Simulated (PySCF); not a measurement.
**cyclopentanemethanol (C₆H₁₂O): runs on many settings**

Aim: see how cyclopentanemethanol (C₆H₁₂O) (`OCC1CCCC1`) answers to the choice of functional, basis, grid and SCF options.

Computed with PySCF 2.14.0, with density-fitted response routines of our own, on a single molecule in the gas phase. Atoms are numbered from 0 throughout.

**1. The molecule as given**

19 atoms, charge 0, multiplicity 1; geometry from: GFN2-xTB.

Bonds of the start (Å): O0–C1 1.41, C1–C2 1.53, C2–C3 1.53, C3–C4 1.52, C4–C5 1.53, C5–C6 1.54, C6–C2 1.54, O0–H7 0.96, C1–H8 1.09, C1–H9 1.10, C2–H10 1.10, C3–H11 1.09, C3–H12 1.09, C4–H13 1.09, C4–H14 1.09, C5–H15 1.09, C5–H16 1.09, C6–H17 1.09, C6–H18 1.09.

**2. Shielding tensors: PBE0/pcSseg-1**

Job settings and geometry (Å):

```
{"job": {"kind": "nmr", "xc": "PBE0", "basis": "pcSseg-1"}, "charge": 0, "multiplicity": 1}
O      2.664342    -1.124789    -0.340930
C      1.884179     0.027035    -0.557554
C      0.611100     0.055964     0.288201
C     -0.319708    -1.129335     0.009671
C     -1.687559    -0.612823     0.439289
C     -1.701746     0.813877    -0.108853
C     -0.250458     1.306869     0.021403
H      2.860664    -1.190345     0.600260
H      1.630540     0.008923    -1.620373
H      2.477029     0.933677    -0.358416
H      0.901482     0.034087     1.345607
H     -0.322635    -1.346621    -1.059400
H     -0.016838    -2.030125     0.540867
H     -2.507169    -1.215927     0.051268
H     -1.755196    -0.599814     1.528705
H     -2.400834     1.455208     0.426129
H     -1.998180     0.796499    -1.158220
H     -0.150757     2.021587     0.837753
H      0.071940     1.805303    -0.892870
```

Level: GIAO PBE0/pcSseg-1 NMR shielding, non-relativistic, gas phase.

The run is started by

```bash
> OMP_NUM_THREADS=1 python probes_run.py task.json out
```

This one command runs all jobs of the session in turn.

Output:

```text
coarse grid: 15048 points
cycle   1  E = -310.5309783544  dE =  8.092e-01  |g| = 6.646e-01  |ddm| = 3.711e+00
cycle   2  E = -310.4715784460  dE =  5.940e-02  |g| = 8.876e-01  |ddm| = 1.305e+00
cycle   3  E = -310.6219784062  dE = -1.504e-01  |g| = 6.246e-02  |ddm| = 8.055e-01
cycle   4  E = -310.6225494217  dE = -5.710e-04  |g| = 3.130e-02  |ddm| = 6.834e-02
cycle   5  E = -310.6227665216  dE = -2.171e-04  |g| = 7.119e-03  |ddm| = 3.358e-02
cycle   6  E = -310.6227771473  dE = -1.063e-05  |g| = 1.594e-03  |ddm| = 7.697e-03
cycle   7  E = -310.6227777032  dE = -5.559e-07  |g| = 2.705e-04  |ddm| = 1.430e-03
final grid: 142920 points
cycle   8  E = -310.6766691079  dE = -4.543e-05  |g| = 1.106e-02  |ddm| = 3.528e-02
cycle   9  E = -310.6766470061  dE =  2.210e-05  |g| = 1.522e-02  |ddm| = 2.120e-02
cycle  10  E = -310.6766964751  dE = -4.947e-05  |g| = 1.036e-03  |ddm| = 1.282e-02
cycle  11  E = -310.6766966838  dE = -2.087e-07  |g| = 2.480e-04  |ddm| = 1.006e-03
cycle  12  E = -310.6766966953  dE = -1.151e-08  |g| = 5.910e-05  |ddm| = 2.444e-04
cycle  13  E = -310.6766966960  dE = -6.387e-10  |g| = 2.241e-05  |ddm| = 6.927e-05
converged SCF energy = -310.6766966960

GIAO shielding tensors (ppm)
atom      isotropic    diamagn.    paramagn.     s11        s22        s33       span
  0 O      287.528     387.790    -100.262    235.512    288.332    338.741    103.229
  1 C      112.807     242.483    -129.677     81.814    106.474    150.132     68.318
  2 C      137.694     248.978    -111.284    109.801    143.469    159.813     50.012
  3 C      149.308     246.852     -97.544    130.638    153.886    163.401     32.763
  4 C      155.538     248.570     -93.031    131.081    165.148    170.386     39.305
  5 C      158.691     247.949     -89.258    131.721    169.082    175.269     43.548
  6 C      158.948     247.671     -88.724    128.176    169.660    179.008     50.832
  7 H       31.918      31.899       0.018     23.742     29.549     42.462     18.720
  8 H       28.427      29.725      -1.297     24.110     29.699     31.473      7.363
  9 H       27.429      29.559      -2.130     21.590     28.986     31.710     10.119
 10 H       29.986      33.741      -3.755     26.463     28.595     34.900      8.438
 11 H       30.614      31.707      -1.093     25.920     29.680     36.242     10.322
 12 H       29.520      31.164      -1.645     24.416     28.573     35.571     11.155
 13 H       29.904      29.780       0.124     25.116     27.077     37.519     12.403
 14 H       30.312      30.997      -0.685     25.914     27.893     37.129     11.215
 15 H       29.937      29.519       0.418     24.975     27.470     37.366     12.391
 16 H       30.198      30.474      -0.276     25.246     28.120     37.230     11.983
 17 H       30.007      31.104      -1.097     24.635     28.366     37.021     12.386
 18 H       30.714      31.414      -0.700     25.619     29.974     36.550     10.932
```

It took 35 s on 1 thread of Intel Xeon Platinum 8375C at 2.90GHz, shared host; peak memory 0.83 GiB.

The references, computed at this level on geometries of the same kind, shield at (ppm): ¹H TMS 31.72, ¹³C TMS 186.9, ¹⁷O H2O 336.1. Their shielding less the atom's gives the shift. The references are single molecules in the gas phase, so shifts against H2O, NH3, PH3, H3PO4 or CFCl3 are not on the usual liquid scales and can be off by tens of ppm. Atoms listed in one row are averaged.

| atoms | environment | σ (ppm) | δ (ppm) | δ scaled to CDCl3 |
| --- | --- | --- | --- | --- |
| C1 | sp3 CH2 bonded to O | 112.8 | 74.1 | 70.4 |
| C2 | sp3 CH in a ring | 137.7 | 49.2 | 46.1 |
| C3, C6 | sp3 CH2 in a ring | 154.1 | 32.8 | 30.1 |
| C4, C5 | sp3 CH2 in a ring | 157.1 | 29.8 | 27.2 |
| H8, H9 | hydrogen on an sp3 CH2 bonded to O | 27.93 | 3.79 | 3.68 |
| H12, H17 | hydrogen on an sp3 CH2 in a ring | 29.76 | 1.95 | 1.95 |
| H10 | hydrogen on an sp3 CH in a ring | 29.99 | 1.73 | 1.74 |
| H13, H16 | hydrogen on an sp3 CH2 in a ring | 30.05 | 1.67 | 1.68 |
| H14, H15 | hydrogen on an sp3 CH2 in a ring | 30.12 | 1.59 | 1.61 |
| H11, H18 | hydrogen on an sp3 CH2 in a ring | 30.66 | 1.05 | 1.10 |
| H7 | hydrogen on an alcohol oxygen | 31.92 | -0.20 | – |
| O0 | alcohol oxygen | 287.5 | 48.6 | – |

The scaled column applies a straight-line fit of computed shieldings to shifts measured in CDCl3 (root-mean-square error 0.16 ppm for H, 1.9 ppm for C).

Charges from the same density, by scheme (e):

| atoms | Mulliken | IAO | Hirshfeld | ESP fit |
| --- | --- | --- | --- | --- |
| O0 | -0.46 | -0.55 | -0.23 | -0.63 |
| C1 | 0.16 | -0.04 | 0.00 | 0.07 |
| C2 | -0.43 | -0.13 | -0.03 | 0.06 |
| C3, C6 | -0.15 | -0.27 | -0.07 | -0.06 |
| C4, C5 | -0.22 | -0.26 | -0.07 | -0.05 |

Mayer bond orders: O0–C1 0.94, C1–C2 1.01, C2–C3 0.98, C3–C4 1.03, C4–C5 1.04, C5–C6 1.04, C6–C2 0.99.

Ring of atoms C2, C3, C4, C5, C6: NICS(0) -5.2, NICS(1) -3.9, NICS(1)zz -3.7 ppm (means of both faces).

Orbitals, density, ELF and potential are computed afterwards from the orbital file.

Frontier orbitals at PBE0/pcSseg-1, with the share of their density that lies nearest to each atom:

```csv
orbital,energy (eV),lies on
HOMO,-7.57,O0 57 %; H9 12 %; C2 9 %
LUMO,1.19,"H7, H10 about 20 % each; H12, H17 about 9 % each; H14 7 %"
```

ELF in a plane through or near 7 of the atoms.

Ten even steps from ' ' (0.00) to '@' (1.00):
```
                                                        
                                                        
                                                        
                      ::####++                          
                    ..%%@@@@@@--      ....              
              ..      @@@@@@@@++....++####++            
          ..::----..  **@@@@@@**====##%%%%**..          
        ..++##%%**--  ..++==::##%%..--####==            
      ..==##******::..--%%%%**####::..++--..            
      ::++####****==****==%%##::==%%%%##::              
        ::--::==----%%%%::**##::==++--**##**--          
            ::##%%##******@@%%++@@++::##@@@@%%::        
          ..##@@@@@@==..==**::++####**@@@@@@@@--        
          ++@@@@@@@@::  --####++==::::++@@@@**          
          ::%%@@@@##    --####++::      ::--..          
              ..        ..----..                        
                                                        
                                                        
                                                        
                                                        
```
The map spans 11.1 Å across and 9.4 Å up, centred on the molecule. Atoms in the plane (x, y in Å): C2 (-0.6, -0.1), C4 (1.6, 0.9), C5 (1.8, -0.6), C6 (0.5, -1.2), H9 (-2.3, -1.3), H12 (-0.3, 2.1), H15 (2.6, -1.0).

On the surface of density 0.002 e/bohr³ the electrostatic potential runs from -1.70 V near O0 to 1.84 V near H7.

**3. TDDFT and polarisability: PBE0/def2-SVPD**

The job, as its differences from that of step 2:

```diff
@@ -1,2 +1,2 @@
-{"job": {"kind": "nmr", "xc": "PBE0", "basis": "pcSseg-1"}, "charge": 0, "multiplicity": 1}
+{"job": {"kind": "uv", "xc": "PBE0", "basis": "def2-SVPD", "nstates": 6, "ntriplets": 2}, "charge": 0, "multiplicity": 1}
 O      2.664342    -1.124789    -0.340930
```

Level: TDDFT PBE0/def2-SVPD, vertical, gas phase, core orbitals frozen in the response.

Output:

```text
coarse grid: 15048 points
cycle   1  E = -310.3742692867  dE =  7.396e-01  |g| = 6.302e-01  |ddm| = 6.509e+00
cycle   2  E = -310.2959562108  dE =  7.831e-02  |g| = 9.040e-01  |ddm| = 1.942e+00
cycle   3  E = -310.4612128836  dE = -1.653e-01  |g| = 7.112e-02  |ddm| = 1.057e+00
cycle   4  E = -310.4619712794  dE = -7.584e-04  |g| = 3.730e-02  |ddm| = 1.625e-01
cycle   5  E = -310.4622944955  dE = -3.232e-04  |g| = 7.232e-03  |ddm| = 7.932e-02
cycle   6  E = -310.4623062558  dE = -1.176e-05  |g| = 1.346e-03  |ddm| = 2.471e-02
cycle   7  E = -310.4623066572  dE = -4.014e-07  |g| = 3.230e-04  |ddm| = 2.709e-03
final grid: 142920 points
cycle   8  E = -310.5149685834  dE = -5.427e-05  |g| = 1.072e-02  |ddm| = 2.104e-01
cycle   9  E = -310.5149458534  dE =  2.273e-05  |g| = 1.493e-02  |ddm| = 3.917e-02
cycle  10  E = -310.5149952142  dE = -4.936e-05  |g| = 1.168e-03  |ddm| = 2.230e-02
cycle  11  E = -310.5149954969  dE = -2.827e-07  |g| = 2.561e-04  |ddm| = 1.991e-03
cycle  12  E = -310.5149955100  dE = -1.305e-08  |g| = 7.437e-05  |ddm| = 7.113e-04
cycle  13  E = -310.5149955111  dE = -1.123e-09  |g| = 2.570e-05  |ddm| = 2.447e-04
cycle  14  E = -310.5149955112  dE = -1.526e-10  |g| = 2.983e-06  |ddm| = 4.639e-05
converged SCF energy = -310.5149955112

Static polarisability (au): isotropic 73.880, principal 65.580 73.819 82.240

Singlet excitations
state   eV       nm        f      main configurations
  1   6.8393    181.3   0.00385   H->L 0.85, H->L+1 0.11
  2   7.6402    162.3   0.00615   H->L+1 0.82, H->L 0.11
  3   7.8750    157.4   0.00496   H->L+2 0.93
  4   8.0843    153.4   0.03675   H->L+3 0.90
  5   8.1579    152.0   0.01349   H-1->L 0.91
  6   8.4620    146.5   0.00914   H-1->L+1 0.51, H-2->L 0.30

Triplet excitations (Tamm-Dancoff, eV): 6.5697 7.5344
```

Wall time 53 s (1 thread of Intel Xeon Platinum 8375C at 2.90GHz, shared host); peak memory 0.91 GiB.

Frontier orbitals and where they lie:

| orbital | eV | atoms |
| --- | --- | --- |
| HOMO−3 | -9.28 | C2 17 %, C6 14 %, C3 14 % |
| HOMO−2 | -9.10 | C4 16 %, C5 16 %, H16 10 % |
| HOMO−1 | -8.77 | C2 17 %, C6 11 %, C1 11 % |
| HOMO | -7.71 | O0 55 %, C1 15 %, C2 10 % |
| LUMO | 0.57 | O0 20 %, H7 14 %, H10 13 % |
| LUMO+1 | 0.90 | C5 13 %, O0 10 %, H16 9 % |
| LUMO+2 | 1.29 | C1 14 %, H8 11 %, H14 10 % |

With each of the 6 states as a Gaussian band of 0.4 eV half-width at 1/e, the curve within the window shown has maxima at 181 nm (ε 160), 154 nm (ε 2,400) L/(mol cm). Beyond the last state computed it falls off for lack of states. The curve at chosen wavelengths:

| nm | ε (L/mol/cm) |
| --- | --- |
| 142 | 353 |
| 144 | 653 |
| 147 | 1309 |
| 149 | 1797 |
| 151 | 2194 |
| 153 | 2387 |
| 156 | 2216 |
| 158 | 1871 |
| 160 | 1460 |
| 163 | 899 |
| 165 | 618 |
| 167 | 417 |
| 169 | 283 |
| 172 | 180 |
| 174 | 155 |
| 176 | 151 |
| 178 | 156 |
| 181 | 162 |
| 183 | 157 |
| 185 | 144 |
| 188 | 113 |
| 190 | 90 |
| 192 | 68 |
| 194 | 49 |
| 197 | 27 |
| 199 | 17 |

Leading natural transition orbitals of singlet state 4: the hole lies on O0 53 %; H9 12 %; C1, C2 about 9 % each; the particle on H9 21 %; H17 12 %; H11, H12, H13 about 9 % each.

Leading natural transition orbitals of singlet state 1: the hole lies on O0 59 %; H9 12 %; C1, C2 about 8 % each; the particle on H7 48 %; H10 14 %; O0 11 %.

Ground-state properties from the same run:

```
           property  computed
  dipole moment (D)      1.75
polarisability (Å³)     10.95
 HOMO–LUMO gap (eV)      8.28
      −ε(HOMO) (eV)      7.71
```

**4. NMR shieldings: HF/pcSseg-1**

The job, as its differences from that of step 3:

```diff
@@ -1,2 +1,2 @@
-{"job": {"kind": "uv", "xc": "PBE0", "basis": "def2-SVPD", "nstates": 6, "ntriplets": 2}, "charge": 0, "multiplicity": 1}
+{"job": {"kind": "nmr", "xc": "HF", "basis": "pcSseg-1", "pop": false, "grid": 3}, "charge": 0, "multiplicity": 1}
 O      2.664342    -1.124789    -0.340930
```

With the program's defaults for keys left out, this is: GIAO HF/pcSseg-1 NMR shielding, non-relativistic, gas phase.

Output:

```text
final grid: 216488 points
cycle   1  E = -308.8942106823  dE =  1.620e+00  |g| = 6.062e-01  |ddm| = 3.611e+00
cycle   2  E = -308.9799358998  dE = -8.573e-02  |g| = 2.966e-01  |ddm| = 6.183e-01
cycle   3  E = -308.9959853382  dE = -1.605e-02  |g| = 7.973e-02  |ddm| = 2.506e-01
cycle   4  E = -308.9976819653  dE = -1.697e-03  |g| = 1.069e-02  |ddm| = 8.184e-02
cycle   5  E = -308.9977181891  dE = -3.622e-05  |g| = 2.678e-03  |ddm| = 1.529e-02
cycle   6  E = -308.9977209429  dE = -2.754e-06  |g| = 7.395e-04  |ddm| = 4.169e-03
cycle   7  E = -308.9977211811  dE = -2.382e-07  |g| = 1.809e-04  |ddm| = 1.449e-03
cycle   8  E = -308.9977211981  dE = -1.703e-08  |g| = 4.688e-05  |ddm| = 4.089e-04
cycle   9  E = -308.9977211991  dE = -9.602e-10  |g| = 1.273e-05  |ddm| = 9.609e-05
converged SCF energy = -308.9977211991

GIAO shielding tensors (ppm)
atom      isotropic    diamagn.    paramagn.     s11        s22        s33       span
  0 O      307.293     389.282     -81.989    255.787    301.971    364.122    108.335
  1 C      127.027     239.706    -112.679     99.431    121.747    159.902     60.472
  2 C      151.246     247.445     -96.199    126.670    156.231    170.837     44.166
  3 C      160.026     244.976     -84.950    143.401    164.375    172.301     28.899
  4 C      165.551     246.549     -80.998    144.168    173.279    179.205     35.037
  5 C      168.378     245.797     -77.419    144.619    177.316    183.200     38.581
  6 C      168.912     245.659     -76.747    141.913    178.309    186.514     44.600
  7 H       31.786      31.745       0.040     23.017     28.819     43.522     20.505
  8 H       29.020      29.601      -0.582     24.486     29.994     32.579      8.093
  9 H       28.336      29.847      -1.511     22.392     29.448     33.170     10.778
 10 H       30.738      33.769      -3.031     27.055     28.924     36.234      9.179
 11 H       31.164      31.723      -0.559     26.237     29.979     37.276     11.039
 12 H       30.158      31.337      -1.179     24.768     28.884     36.822     12.054
 13 H       30.491      30.159       0.333     25.497     27.320     38.657     13.160
 14 H       30.933      31.177      -0.244     26.426     28.142     38.231     11.804
 15 H       30.507      29.891       0.616     25.335     27.665     38.521     13.185
 16 H       30.795      30.575       0.221     25.763     28.339     38.284     12.520
 17 H       30.620      31.388      -0.769     25.020     28.629     38.210     13.190
 18 H       31.316      31.519      -0.203     25.975     30.256     37.717     11.743
```

Run time: 12 s. Hardware: 1 thread of Intel Xeon Platinum 8375C at 2.90GHz, shared host; peak memory 0.79 GiB.

This run: δ C1 66.4, C2 42.1, C3 28.9, C4 26.4, H8 3.47, H12 1.76 ppm (means over like atoms).

(Continued in part 2 of 2.)
